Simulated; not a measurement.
# Sc3PbC: a trial structure relaxed

Where does Sc3PbC go from the start given, structure listed in a database for this formula (Pm-3m, No. 221)?

Method: DFT r2SCAN, scalar-relativistic, plane waves, PAW.

It takes space group Pm-3m (No. 221, cubic). Conventional cell: a = 4.554 Å, b = 4.554 Å, c = 4.554 Å, α = 90.00°, β = 90.00°, γ = 90.00°. Around Sc (site symmetry 4/mmm) lie 2 C at 2.28 Å. Pb (site symmetry m-3m) has 12 Sc at 3.22 Å as nearest neighbours. C (site symmetry m-3m) has 6 Sc at 2.28 Å as nearest neighbours.

As a file:

```cif
data_structure
_symmetry_space_group_name_H-M 'Pm-3m'
_symmetry_Int_Tables_number 221
_cell_length_a 4.5541
_cell_length_b 4.5541
_cell_length_c 4.5541
_cell_angle_alpha 90.000
_cell_angle_beta 90.000
_cell_angle_gamma 90.000
_cell_volume 94.45
loop_
_atom_site_label
_atom_site_type_symbol
_atom_site_symmetry_multiplicity
_atom_site_Wyckoff_symbol
_atom_site_fract_x
_atom_site_fract_y
_atom_site_fract_z
_atom_site_occupancy
Sc1 Sc 3 c 0.00000 0.50000 0.50000 1
Pb1 Pb 1 a 0.00000 0.00000 0.00000 1
C1 C 1 b 0.50000 0.50000 0.50000 1
```

The structure above is the start of the run; the results belong to its end.

| quantity | value |
| --- | --- |
| cell | a = 4.546 Å, b = 4.546 Å, c = 4.546 Å, α = 90.00°, β = 90.00°, γ = 90.00° |
| space group | Pm-3m (No. 221) |
| volume | 18.79 Å³/atom |
| gap on the mesh | none (metal) |

In words: The space group stayed Pm-3m, and from the first guess the volume went from 18.89 to 18.79 Å³/atom. Spin-orbit coupling is left out for Pb.

Q: Write the input and the launch command of the relaxation that these results rest on.

A: The one used for the relaxation. It is one of several that fit.

input.yaml

```yaml
crystal:
  lattice:
    - [4.55407219, 0.0, 0.0]
    - [0.0, 4.55407219, 0.0]
    - [0.0, 0.0, 4.55407219]
  atoms:
    - { symbol: Sc, position: [0.0, 0.5, 0.5] }
    - { symbol: Sc, position: [0.5, 0.5, 0.0] }
    - { symbol: Sc, position: [0.5, 0.0, 0.5] }
    - { symbol: Pb, position: [0.0, 0.0, 0.0] }
    - { symbol: C, position: [0.5, 0.5, 0.5] }
basis:
  ecutwfc: 500
kpoints:
  mp_grid: { grid: [8, 8, 8] }
hamiltonian:
  xc: r2scan
scf:
  occupations: { method: gaussian, width: 0.1 }
output:
  forces: true
  stress: true
  eigenvalues: true
relax:
  adjacent_minimum: "off"
  f_tol: 0.01
  max_steps: 80
  cell: { stress_tol: 0.05 }
```

On the command line:

```
$ dft run input.yaml --threads 1 --pin off --max-ram 2560MiB --backend cpu --events-out ev --progress --plain --runs-dir out
```

Wall time of the runs with 5 atoms in the input: r2SCAN single point, 7.1 s; r2SCAN cell relaxation, 63 s. They ran on one thread of Arm Neoverse V2. This isn't a like-for-like benchmark. The hosts were shared, and the program was a development build.
